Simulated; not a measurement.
# CuRh2 (element-swapped structure): how the settings move a relaxation, part 2 of 3

Aim: see which settings change the result for CuRh2 (element-swapped structure), by how much, and at what cost.

Reference level DFT PBE, plane waves, PAW, scalar-relativistic, no spin polarisation.

### 5 The same system, input altered

Input file input.yaml:

```yaml
crystal:
  lattice:
    - [0.0, 3.386182, 3.386182]
    - [3.386182, 0.0, 3.386182]
    - [3.386182, 3.386182, 0.0]
  atoms:
    - { symbol: Rh, position: [0.625, 0.625, 0.625] }
    - { symbol: Rh, position: [0.125, 0.625, 0.625] }
    - { symbol: Rh, position: [0.625, 0.625, 0.125] }
    - { symbol: Rh, position: [0.625, 0.125, 0.625] }
    - { symbol: Cu, position: [0.0, 0.0, 0.0] }
    - { symbol: Cu, position: [0.25, 0.25, 0.25] }
  symmetry: { tolerance: 0.0003 }
kpoints:
  mp_grid: { grid: [5, 5, 5], shift: [0, 0, 0] }
magnetization:
  spin_polarized: false
scf:
  occupations: { method: gaussian, width: 0.0735 }
hamiltonian:
  pseudopotentials: { kind: nc, accuracy: standard }
  xc: pbe
basis:
  ecutwfc: 420
output:
  forces: true
  stress: true
  eigenvalues: true
relax:
  max_steps: 40
  cell: {}
```

Launch:

```bash
$ dft run input.yaml --threads 1 --pin off --max-ram 2560MiB --backend cpu --events-out ev --progress --plain --runs-dir out
```

Log:

```text
Warning: basis.ecutwfc = 420 eV is below the records' recommended 1251.723767 eV, and the density's cutoff is lower with it unless basis.ecutrho_ratio is high enough to keep the records' density cutoff: compare with a run at a higher cutoff
Warning: RAYON_NUM_THREADS=1 ignored (pool sized by the plan → 1); use --threads N
[... 1 set-up line as earlier in the session ...]
Pseudopotentials: kind: nc
Pseudopotential: Rh, nc, valence charge 17, recommended cutoff 1197.300995 eV (normal), Rh.nc.paw (PseudoDojo's, or run here from an input of PseudoDojo's; its table is named by hamiltonian.pseudopotentials.accuracy)
Pseudopotential: Cu, nc, valence charge 19, recommended cutoff 1251.723767 eV (normal), Cu.nc.paw (PseudoDojo's, or run here from an input of PseudoDojo's; its table is named by hamiltonian.pseudopotentials.accuracy)
[... 5 set-up lines as earlier in the session ...]
Crystal: 6 atoms, lattice volume = 77.653 Å³
Basis set: ecut = 420 eV, 1471 PW (Γ), exchange–correlation on 72×72×72 points (8 copies of the dense FFT grid, shifted against one another)
Bands: 64, of which v1, the nominal top of the filled ones, is band 53 counted from 1 (52 counted from 0)
[... 2 set-up lines as earlier in the session ...]
k-points: 10 of 125
Non-local potential: Rh, projectors of the file, l = 0: 2, l = 1: 2, l = 2: 2
Non-local potential: Cu, projectors of the file, l = 0: 2, l = 1: 2, l = 2: 2
[... 3 set-up lines as earlier in the session ...]
SCF iter   1: F=—  HF=-22798.414455 eV  |F-HF|=—  |Δ(HF+E_count)|=         —  Δρ=1.07e0  dr2=7.70e2  ethr=3.10e-3  ⟨swp⟩=6.5  Hψ=2590  notcnv=0
preconditioner: auto → Resta (q_TF=auto, 2.874 Å⁻¹)  ε∞=13.9  [insulator: Δε(μ)=0.132 eV  Ē_g=8.924 eV  σ=0.073 eV  W_gap=0.56  n_scr=26 (ndim 8)  ℏωp=32.1 eV  f_vac=0.000  D(μ)=8.15/eV (n_scr^D=112)  ε∞_Penn≈13.9]
SCF iter   2: F=—  HF=-22711.061622 eV  |F-HF|=—  |Δ(HF+E_count)|=    8.74e1  Δρ=5.14e-1  dr2=1.85e2  ethr=3.10e-3  ⟨swp⟩=4.5  Hψ=1802  notcnv=0  defer=26
preconditioner: auto → Kerker (q_TF=auto, 2.874 Å⁻¹)  [metal: Δε(μ)=0.056 eV  Ē_g=11.067 eV  σ=0.073 eV  W_gap=0.41  n_scr=26 (ndim 8)  ℏωp=32.1 eV  f_vac=0.000  D(μ)=7.93/eV (n_scr^D=112)]
SCF iter   3: F=—  HF=-22677.893571 eV  |F-HF|=—  |Δ(HF+E_count)|=    3.32e1  Δρ=3.05e-1  dr2=4.96e1  ethr=3.10e-3  ⟨swp⟩=4.0  Hψ=1472  notcnv=0  defer=30
SCF iter   4: F=—  HF=-22665.188286 eV  |F-HF|=—  |Δ(HF+E_count)|=    1.27e1  Δρ=6.42e-2  dr2=1.71e0  ethr=3.10e-3  ⟨swp⟩=3.9  Hψ=1461  notcnv=0  defer=34
SCF iter   5: F=—  HF=-22664.741596 eV  |F-HF|=—  |Δ(HF+E_count)|=   4.47e-1  Δρ=1.17e-2  dr2=8.81e-2  ethr=1.61e-3  ⟨swp⟩=2.0  Hψ=1040  notcnv=0  defer=42
SCF iter   6: F=—  HF=-22664.729430 eV  |F-HF|=—  |Δ(HF+E_count)|=   1.22e-2  Δρ=3.98e-3  dr2=2.33e-2  ethr=8.31e-5  ⟨swp⟩=1.0  Hψ=740  notcnv=0  defer=42
SCF iter   7: F=—  HF=-22664.725849 eV  |F-HF|=—  |Δ(HF+E_count)|=   3.58e-3  Δρ=1.40e-3  dr2=1.21e-3  ethr=2.20e-5  ⟨swp⟩=1.5  Hψ=635  notcnv=0  defer=42
SCF iter   8: F=—  HF=-22664.725682 eV  |F-HF|=—  |Δ(HF+E_count)|=   1.66e-4  Δρ=6.59e-4  dr2=2.49e-4  ethr=1.14e-6  ⟨swp⟩=2.2  Hψ=893  notcnv=0  defer=42
SCF iter   9: F=—  HF=-22664.725628 eV  |F-HF|=—  |Δ(HF+E_count)|=   5.47e-5  Δρ=1.69e-4  dr2=1.27e-5  ethr=2.35e-7  ⟨swp⟩=2.0  Hψ=770  notcnv=0  defer=42
SCF iter  10: F=—  HF=-22664.723801 eV  |F-HF|=—  |Δ(HF+E_count)|=   1.83e-3  Δρ=2.13e-5  dr2=3.64e-7  ethr=1.20e-8  ⟨swp⟩=2.0  Hψ=869  notcnv=0  defer=42
SCF iter  11: F=-22664.723801 eV  HF=-22664.723801 eV  |F-HF|=5.42e-8  |Δ(HF+E_count)|=   2.14e-8  Δρ=7.49e-6  dr2=5.99e-8  ethr=9.43e-11  ⟨swp⟩=12.2  Hψ=2899  notcnv=0
SCF 1 converged in 11 iterations: F = -22664.723801 eV  dr2 = 5.99e-8
relax step   1: F+E_penalty+E_count = -22664.72380093 eV  Δ(F+E_penalty+E_count) = +0.000e0 eV  max|allowed force component| = 1.446e-19 eV/Å  Δτ_max = 0.0000 Å  P = +41.189 GPa  Ω = 77.653 Å³  (11 SCF iters, dr2 threshold 1.00e-7 eV, accepted)
[... from here on, the SCF cycles and remarks between the steps are left out ...]
relax step   2: F+E_penalty+E_count = -22528.39683919 eV  Δ(F+E_penalty+E_count) = +1.363e2 eV  max|allowed force component| = 1.156e-17 eV/Å  Δτ_max = 0.0000 Å  P = -275.041 GPa  Ω = 89.573 Å³  energy of the carried Pulay correction = -1.268e2 eV  (8 SCF iters, dr2 threshold 6.00e-7 eV, rejected (line search))
relax step   3: F+E_penalty+E_count = -22649.35102626 eV  Δ(F+E_penalty+E_count) = +1.537e1 eV  max|allowed force component| = 4.472e-17 eV/Å  Δτ_max = 0.0000 Å  P = -2.746 GPa  Ω = 79.022 Å³  energy of the carried Pulay correction = -1.554e1 eV  (10 SCF iters, accepted)
relax step   4: F+E_penalty+E_count = -22650.33081470 eV  Δ(F+E_penalty+E_count) = -9.798e-1 eV  max|allowed force component| = 4.279e-17 eV/Å  Δτ_max = 0.0000 Å  P = -0.024 GPa  Ω = 78.935 Å³  energy of the carried Pulay correction = -1.456e1 eV  (4 SCF iters, dr2 threshold 6.00e-7 eV, accepted)
relax step   5: F+E_penalty+E_count = -22667.01097961 eV  Δ(F+E_penalty+E_count) = -1.668e1 eV  max|allowed force component| = 4.395e-17 eV/Å  Δτ_max = 0.0000 Å  P = +28.987 GPa  Ω = 78.935 Å³  stress off target by 2.90e1 GPa  SCF on the basis re-selected at this cell (its energy is not comparable with the rows above)  (9 SCF iters)
relax step   6: F+E_penalty+E_count = -22656.77645750 eV  Δ(F+E_penalty+E_count) = +1.023e1 eV  max|allowed force component| = 4.491e-17 eV/Å  Δτ_max = 0.0000 Å  P = +10.182 GPa  Ω = 79.863 Å³  energy of the carried Pulay correction = -1.035e1 eV  (5 SCF iters, dr2 threshold 6.00e-7 eV, accepted)
relax step   7: F+E_penalty+E_count = -22651.11515867 eV  Δ(F+E_penalty+E_count) = +5.661e0 eV  max|allowed force component| = 3.219e-17 eV/Å  Δτ_max = 0.0000 Å  P = +0.086 GPa  Ω = 80.374 Å³  energy of the carried Pulay correction = -1.603e1 eV  (5 SCF iters, dr2 threshold 6.00e-7 eV, accepted)
relax step   8: F+E_penalty+E_count = -22651.06683104 eV  Δ(F+E_penalty+E_count) = +4.833e-2 eV  max|allowed force component| = 3.007e-17 eV/Å  Δτ_max = 0.0000 Å  P = +0.001 GPa  Ω = 80.378 Å³  energy of the carried Pulay correction = -1.607e1 eV  (4 SCF iters, dr2 threshold 1.83e-8 eV, accepted)
relax step   9: F+E_penalty+E_count = -22668.72000400 eV  Δ(F+E_penalty+E_count) = -1.765e1 eV  max|allowed force component| = 4.279e-17 eV/Å  Δτ_max = 0.0000 Å  P = +17.159 GPa  Ω = 80.378 Å³  stress off target by 1.72e1 GPa  SCF on the basis re-selected at this cell (its energy is not comparable with the rows above)  (9 SCF iters)
relax step  10: F+E_penalty+E_count = -22659.03571942 eV  Δ(F+E_penalty+E_count) = +9.684e0 eV  max|allowed force component| = 2.718e-17 eV/Å  Δτ_max = 0.0000 Å  P = +4.975 GPa  Ω = 81.271 Å³  energy of the carried Pulay correction = -9.746e0 eV  (6 SCF iters, dr2 threshold 6.00e-7 eV, accepted)
relax step  11: F+E_penalty+E_count = -22653.47937154 eV  Δ(F+E_penalty+E_count) = +5.556e0 eV  max|allowed force component| = 2.477e-17 eV/Å  Δτ_max = 0.0000 Å  P = -1.811 GPa  Ω = 81.781 Å³  energy of the carried Pulay correction = -1.531e1 eV  (5 SCF iters, dr2 threshold 6.00e-7 eV, accepted)
relax step  12: F+E_penalty+E_count = -22654.97047921 eV  Δ(F+E_penalty+E_count) = -1.491e0 eV  max|allowed force component| = 2.713e-17 eV/Å  Δτ_max = 0.0000 Å  P = -0.006 GPa  Ω = 81.644 Å³  energy of the carried Pulay correction = -1.382e1 eV  (4 SCF iters, dr2 threshold 6.00e-7 eV, accepted)
relax step  13: F+E_penalty+E_count = -22668.02871709 eV  Δ(F+E_penalty+E_count) = -1.306e1 eV  max|allowed force component| = 1.494e-17 eV/Å  Δτ_max = 0.0000 Å  P = +7.103 GPa  Ω = 81.644 Å³  stress off target by 7.10e0 GPa  SCF on the basis re-selected at this cell (its energy is not comparable with the rows above)  (9 SCF iters)
relax step  14: F+E_penalty+E_count = -22662.25560530 eV  Δ(F+E_penalty+E_count) = +5.773e0 eV  max|allowed force component| = 1.870e-17 eV/Å  Δτ_max = 0.0000 Å  P = +1.508 GPa  Ω = 82.183 Å³  energy of the carried Pulay correction = -5.788e0 eV  (5 SCF iters, dr2 threshold 6.00e-7 eV, accepted)
relax step  15: F+E_penalty+E_count = -22660.68468442 eV  Δ(F+E_penalty+E_count) = +1.571e0 eV  max|allowed force component| = 1.619e-17 eV/Å  Δτ_max = 0.0000 Å  P = +0.012 GPa  Ω = 82.329 Å³  energy of the carried Pulay correction = -7.359e0 eV  (4 SCF iters, dr2 threshold 6.00e-7 eV, accepted)
relax step  16: F+E_penalty+E_count = -22665.62437954 eV  Δ(F+E_penalty+E_count) = -4.940e0 eV  max|allowed force component| = 2.684e-17 eV/Å  Δτ_max = 0.0000 Å  P = +1.633 GPa  Ω = 82.329 Å³  stress off target by 1.63e0 GPa  SCF on the basis re-selected at this cell (its energy is not comparable with the rows above)  (9 SCF iters)
relax step  17: F+E_penalty+E_count = -22663.91539890 eV  Δ(F+E_penalty+E_count) = +1.709e0 eV  max|allowed force component| = 2.761e-17 eV/Å  Δτ_max = 0.0000 Å  P = +0.202 GPa  Ω = 82.489 Å³  energy of the carried Pulay correction = -1.710e0 eV  (4 SCF iters, dr2 threshold 6.00e-7 eV, accepted)
relax step  18: F+E_penalty+E_count = -22663.66516833 eV  Δ(F+E_penalty+E_count) = +2.502e-1 eV  max|allowed force component| = 2.776e-17 eV/Å  Δτ_max = 0.0000 Å  P = -0.010 GPa  Ω = 82.513 Å³  energy of the carried Pulay correction = -1.960e0 eV  (4 SCF iters, dr2 threshold 1.02e-7 eV, accepted)
relax step  19: F+E_penalty+E_count = -22666.68632066 eV  Δ(F+E_penalty+E_count) = -3.021e0 eV  max|allowed force component| = 2.874e-17 eV/Å  Δτ_max = 0.0000 Å  P = +1.840 GPa  Ω = 82.513 Å³  stress off target by 1.84e0 GPa  SCF on the basis re-selected at this cell (its energy is not comparable with the rows above)  (8 SCF iters)
relax step  20: F+E_penalty+E_count = -22664.46760296 eV  Δ(F+E_penalty+E_count) = +2.219e0 eV  max|allowed force component| = 2.862e-17 eV/Å  Δτ_max = 0.0000 Å  P = -4.024 GPa  Ω = 82.722 Å³  energy of the carried Pulay correction = -2.217e0 eV  (4 SCF iters, dr2 threshold 6.00e-7 eV, rejected (line search))
relax step  21: F+E_penalty+E_count = -22665.99162630 eV  Δ(F+E_penalty+E_count) = +6.947e-1 eV  max|allowed force component| = 2.874e-17 eV/Å  Δτ_max = 0.0000 Å  P = -0.003 GPa  Ω = 82.578 Å³  energy of the carried Pulay correction = -6.951e-1 eV  (7 SCF iters, accepted)
relax step  22: F+E_penalty+E_count = -22665.99162630 eV  Δ(F+E_penalty+E_count) = +0.000e0 eV  max|allowed force component| = 2.785e-17 eV/Å  Δτ_max = 0.0000 Å  P = +1.038 GPa  Ω = 82.578 Å³  stress off target by 1.04e0 GPa  SCF on the basis re-selected at this cell (its energy is not comparable with the rows above)  (8 SCF iters)
relax step  23: F+E_penalty+E_count = -22665.59964898 eV  Δ(F+E_penalty+E_count) = +3.920e-1 eV  max|allowed force component| = 2.848e-17 eV/Å  Δτ_max = 0.0000 Å  P = +0.321 GPa  Ω = 82.615 Å³  energy of the carried Pulay correction = -3.921e-1 eV  (3 SCF iters, dr2 threshold 6.00e-7 eV, accepted)
relax step  24: F+E_penalty+E_count = -22665.44325905 eV  Δ(F+E_penalty+E_count) = +1.564e-1 eV  max|allowed force component| = 2.848e-17 eV/Å  Δτ_max = 0.0000 Å  P = +0.013 GPa  Ω = 82.630 Å³  energy of the carried Pulay correction = -5.485e-1 eV  (3 SCF iters, dr2 threshold 2.57e-7 eV, accepted)
relax step  25: F+E_penalty+E_count = -22666.29173319 eV  Δ(F+E_penalty+E_count) = -8.485e-1 eV  max|allowed force component| = 2.862e-17 eV/Å  Δτ_max = 0.0000 Å  P = +1.154 GPa  Ω = 82.630 Å³  stress off target by 1.15e0 GPa  SCF on the basis re-selected at this cell (its energy is not comparable with the rows above)  (7 SCF iters)
relax step  26: F+E_penalty+E_count = -22665.70535945 eV  Δ(F+E_penalty+E_count) = +5.864e-1 eV  max|allowed force component| = 2.703e-17 eV/Å  Δτ_max = 0.0000 Å  P = -0.396 GPa  Ω = 82.685 Å³  energy of the carried Pulay correction = -5.865e-1 eV  (4 SCF iters, dr2 threshold 6.00e-7 eV, accepted)
relax step  27: F+E_penalty+E_count = -22665.84565693 eV  Δ(F+E_penalty+E_count) = -1.403e-1 eV  max|allowed force component| = 2.872e-17 eV/Å  Δτ_max = 0.0000 Å  P = -0.029 GPa  Ω = 82.672 Å³  energy of the carried Pulay correction = -4.462e-1 eV  (3 SCF iters, dr2 threshold 3.91e-7 eV, accepted)
relax step  28: F+E_penalty+E_count = -22665.84565693 eV  Δ(F+E_penalty+E_count) = -2.274e-9 eV  max|allowed force component| = 2.771e-17 eV/Å  Δτ_max = 0.0000 Å  P = +0.639 GPa  Ω = 82.672 Å³  stress off target by 6.39e-1 GPa  SCF on the basis re-selected at this cell (its energy is not comparable with the rows above)  (6 SCF iters)
relax step  29: F+E_penalty+E_count = -22665.60122175 eV  Δ(F+E_penalty+E_count) = +2.444e-1 eV  max|allowed force component| = 2.833e-17 eV/Å  Δτ_max = 0.0000 Å  P = +0.193 GPa  Ω = 82.695 Å³  energy of the carried Pulay correction = -2.445e-1 eV  (3 SCF iters, dr2 threshold 6.00e-7 eV, accepted)
relax step  30: F+E_penalty+E_count = -22665.51317877 eV  Δ(F+E_penalty+E_count) = +8.804e-2 eV  max|allowed force component| = 2.804e-17 eV/Å  Δτ_max = 0.0000 Å  P = +0.019 GPa  Ω = 82.703 Å³  energy of the carried Pulay correction = -3.325e-1 eV  (3 SCF iters, dr2 threshold 9.36e-8 eV, accepted)
relax step  31: F+E_penalty+E_count = -22668.02353468 eV  Δ(F+E_penalty+E_count) = -2.510e0 eV  max|allowed force component| = 2.785e-17 eV/Å  Δτ_max = 0.0000 Å  P = +4.824 GPa  Ω = 82.703 Å³  stress off target by 4.82e0 GPa  SCF on the basis re-selected at this cell (its energy is not comparable with the rows above)  (8 SCF iters)
relax step  32: F+E_penalty+E_count = -22665.59599076 eV  Δ(F+E_penalty+E_count) = +2.428e0 eV  max|allowed force component| = 2.641e-17 eV/Å  Δτ_max = 0.0000 Å  P = -1.591 GPa  Ω = 82.932 Å³  energy of the carried Pulay correction = -2.430e0 eV  (4 SCF iters, dr2 threshold 6.00e-7 eV, accepted)
relax step  33: F+E_penalty+E_count = -22666.19957721 eV  Δ(F+E_penalty+E_count) = -6.036e-1 eV  max|allowed force component| = 2.756e-17 eV/Å  Δτ_max = 0.0000 Å  P = -0.005 GPa  Ω = 82.875 Å³  energy of the carried Pulay correction = -1.827e0 eV  (4 SCF iters, dr2 threshold 6.00e-7 eV, accepted)
relax step  34: F+E_penalty+E_count = -22666.81425149 eV  Δ(F+E_penalty+E_count) = -6.147e-1 eV  max|allowed force component| = 2.930e-17 eV/Å  Δτ_max = 0.0000 Å  P = +3.326 GPa  Ω = 82.875 Å³  stress off target by 3.33e0 GPa  SCF on the basis re-selected at this cell (its energy is not comparable with the rows above)  (7 SCF iters)
relax step  35: F+E_penalty+E_count = -22665.54993447 eV  Δ(F+E_penalty+E_count) = +1.264e0 eV  max|allowed force component| = 2.689e-17 eV/Å  Δτ_max = 0.0000 Å  P = +1.145 GPa  Ω = 82.995 Å³  energy of the carried Pulay correction = -1.266e0 eV  (4 SCF iters, dr2 threshold 6.00e-7 eV, accepted)
relax step  36: F+E_penalty+E_count = -22664.88399777 eV  Δ(F+E_penalty+E_count) = +6.659e-1 eV  max|allowed force component| = 3.701e-17 eV/Å  Δτ_max = 0.0000 Å  P = -0.001 GPa  Ω = 83.058 Å³  energy of the carried Pulay correction = -1.932e0 eV  (4 SCF iters, dr2 threshold 6.00e-7 eV, accepted)
relax step  37: F+E_penalty+E_count = -22667.91044940 eV  Δ(F+E_penalty+E_count) = -3.026e0 eV  max|allowed force component| = 2.891e-17 eV/Å  Δτ_max = 0.0000 Å  P = +5.826 GPa  Ω = 83.058 Å³  stress off target by 5.83e0 GPa  SCF on the basis re-selected at this cell (its energy is not comparable with the rows above)  (9 SCF iters)
relax step  38: F+E_penalty+E_count = -22664.53115677 eV  Δ(F+E_penalty+E_count) = +3.379e0 eV  max|allowed force component| = 2.313e-17 eV/Å  Δτ_max = 0.0000 Å  P = -3.039 GPa  Ω = 83.378 Å³  energy of the carried Pulay correction = -3.382e0 eV  (5 SCF iters, dr2 threshold 6.00e-7 eV, accepted)
relax step  39: F+E_penalty+E_count = -22665.36844305 eV  Δ(F+E_penalty+E_count) = -8.373e-1 eV  max|allowed force component| = 2.429e-17 eV/Å  Δτ_max = 0.0000 Å  P = -0.853 GPa  Ω = 83.298 Å³  energy of the carried Pulay correction = -2.546e0 eV  (4 SCF iters, dr2 threshold 6.00e-7 eV, accepted)
relax step  40: F+E_penalty+E_count = -22665.69473098 eV  Δ(F+E_penalty+E_count) = -3.263e-1 eV  max|allowed force component| = 2.024e-17 eV/Å  Δτ_max = 0.0000 Å  P = +0.001 GPa  Ω = 83.267 Å³  energy of the carried Pulay correction = -2.220e0 eV  (7 SCF iters, accepted)
relax step  41: F+E_penalty+E_count = -22666.42042619 eV  Δ(F+E_penalty+E_count) = -7.257e-1 eV  max|allowed force component| = 2.217e-17 eV/Å  Δτ_max = 0.0000 Å  P = +3.924 GPa  Ω = 83.267 Å³  stress off target by 3.92e0 GPa  SCF on the basis re-selected at this cell (its energy is not comparable with the rows above)  (8 SCF iters)
basis re-selected at this cell: Δ(F+E_penalty+E_count) = -7.257e-1 eV, ΔP = +3.923 GPa vs the last step (what re-selecting the basis moved, of the pressure what is left beyond the Pulay correction that the steps carried, after the strain that the cell walked since its last selection, with what the two solves' SCF thresholds leave and, on support functions, any second-order correction that the steps lacked; it is no measure of the basis error at this ecutwfc). This SCF's stress stands 3.92e0 GPa from its target on what of the cell is left free (relax.cell.stress_tol is 5.00e-2 GPa) and its largest allowed force component is 2.22e-17 eV/Å (relax.f_tol is 1.00e-2 eV/Å): not within both, so this SCF does not close the relaxation
Step failed. What follows is not a result of the run: it is the report of the last solve that finished, which converged after 8 SCF iterations.
Free energy (F): -22666.420426 eV
Harris-Foulkes:  -22666.420426 eV  (|F-HF|=3.64e-12)
Internal energy: -22666.394526 eV  (E = F + TS)
E sigma→0 (E₀):  -22666.407476 eV
Entropy (-TS):   -0.025900 eV (-4.317 meV/atom)
Fermi energy:    20.000391 eV
--- Per-component energies (eV) ---
  E_band       = -1404.687124
  E_kinetic    = 8129.492965
  E_local      = -15767.144115  (includes V_loc(G=0)·N_el)
  E_nonlocal   = -496.278255
  E_hartree    = 4817.453686
  E_xc         = -3230.816591
  E_vxc        = -2905.665024  (∫ρ·V_xc dr)
  E_ewald      = -16119.102217
  E_smearing   = -0.025900  (= −TS)
  E_closure    = 0.000000  (closes the sum)
  Σ components = -22666.420426   (vs F -22666.420426, Δ=0.00e0)
--- Forces (eV/Å), atoms counted from 1 ---
  atom   1  Rh     0.00000000    -0.00000000    -0.00000000
  atom   2  Rh     0.00000000    -0.00000000     0.00000000
  atom   3  Rh     0.00000000    -0.00000000     0.00000000
  atom   4  Rh     0.00000000    -0.00000000    -0.00000000
  atom   5  Cu     0.00000000     0.00000000     0.00000000
  atom   6  Cu    -0.00000000    -0.00000000    -0.00000000
  max |Σ_I F_I| component: 2.31e-18 eV/Å
--- Stress (GPa, compression-positive) ---
        3.924162       0.000000       0.000000
        0.000000       3.924162      -0.000000
        0.000000      -0.000000       3.924162
  P = ⅓ Tr σ = 3.9242 GPa (39.242 kbar)
--- Band table (eV; the first three rows and the last of 10) ---
  k-point 0: bands = ["-121.5577", "-121.5355", "-63.0642", "-63.0642", "-63.0642", "-61.9427", "-61.9427", "-61.9427", "-58.1991", "-58.1991", "-58.1991", "-57.9818", "-29.8009", "-28.9235", "-28.9235", "-28.9235", "-28.5721", "-28.5721", "-28.1948", "-28.1948", "-28.1948", "-28.0971", "-28.0971", "-28.0971", "11.8455", "12.2342", "13.9466", "13.9466", "13.9466", "15.2095", "15.2095", "15.3942", "15.3942", "15.3942", "16.1874", "16.1874", "16.3954", "16.3954", "16.3954", "17.2888", "17.2888", "17.8055", "17.8055", "17.8055", "19.6113", "19.6113", "19.6113", "20.1212", "20.1212", "20.1212", "20.1526", "20.1526", "20.7839", "22.2573", "22.2573", "22.2573", "22.9502", "22.9502", "22.9502", "24.4087", "26.4117", "27.7142", "27.7142", "27.8399"]
[... 3 lines left out ...]
End of that report.
Error: variable-cell relaxation did not converge after 41 `relax_step` rows, as none of its last 12 fresh-basis SCF(s) at a relaxed cell met both thresholds with a finite energy. The last misses `relax.cell.stress_tol`: largest allowed force component 2.22e-17 eV/Å (`relax.f_tol` 1.00e-2 eV/Å), stress off the target on the free part of the cell 3.92e0 GPa (`relax.cell.stress_tol` 5.00e-2 GPa), F+E_penalty+E_count -22666.42042619 eV. The closest is row 28, whose structure comes with this error. Larger ratio of force or stress to its threshold at each such SCF whose figures are numbers: 579.745, 343.187, 142.061, 32.665, 36.799, 20.770, 23.089, 12.780, 96.471, 66.518, 116.527, 78.484. The dense FFT grid had 36×36×36 points at the cell where the steps before the first such SCF started and at every such SCF. After the last such SCF `relax.max_steps` ran out. If the threshold ratios fall while the rows' cell is stable, continue in a new run from this error's structure with a larger `relax.max_steps`. Ratios that fall only as the cell collapses won't converge, and for ratios that don't fall see `relax.cell`. Where this run's directory can be resumed (`checkpoint.write`), a resume goes on for up to `relax.max_steps` more
  cell:  # Å, volume = 82.6718 Å³
    - [-2.4143305854508232e-33, 3.4576084728341256, 3.4576084728341256]
    - [3.4576084728341256, 3.98812381451744e-33, 3.4576084728341256]
    - [3.4576084728341256, 3.4576084728341256, 2.4730467776846757e-33]
  atoms:
    - { symbol: Rh, position: [0.6249999999999999, 0.6249999999999999, 0.6249999999999999] }
    - { symbol: Rh, position: [0.125, 0.6249999999999999, 0.6249999999999998] }
    - { symbol: Rh, position: [0.6249999999999999, 0.6249999999999999, 0.125] }
    - { symbol: Rh, position: [0.6249999999999999, 0.125, 0.6249999999999998] }
    - { symbol: Cu, position: [1.6367488632625617e-34, -1.155676902492231e-34, 4.942900288238151e-35] }
    - { symbol: Cu, position: [0.25, 0.25, 0.25] }
```

Run time: 1.8 min. Hardware: 1 thread of Arm Neoverse V2, shared host; peak memory 0.3 GiB.

### 6 What went wrong

The relaxation ended unconverged: on a basis chosen afresh at the relaxed cell, the thresholds were not met. Its message: «variable-cell relaxation did not converge after 41 `relax_step` rows, as none of its last 12 fresh-basis SCF(s) at a relaxed cell met both thresholds with a finite energy. The last misses `relax.cell.stress_tol`: largest allowed force component 2.22e-17 eV/Å (`relax.f_tol` 1.00e-2 eV/Å) ...»


Fix: use a higher cutoff.

(Continued in part 3 of 3.)
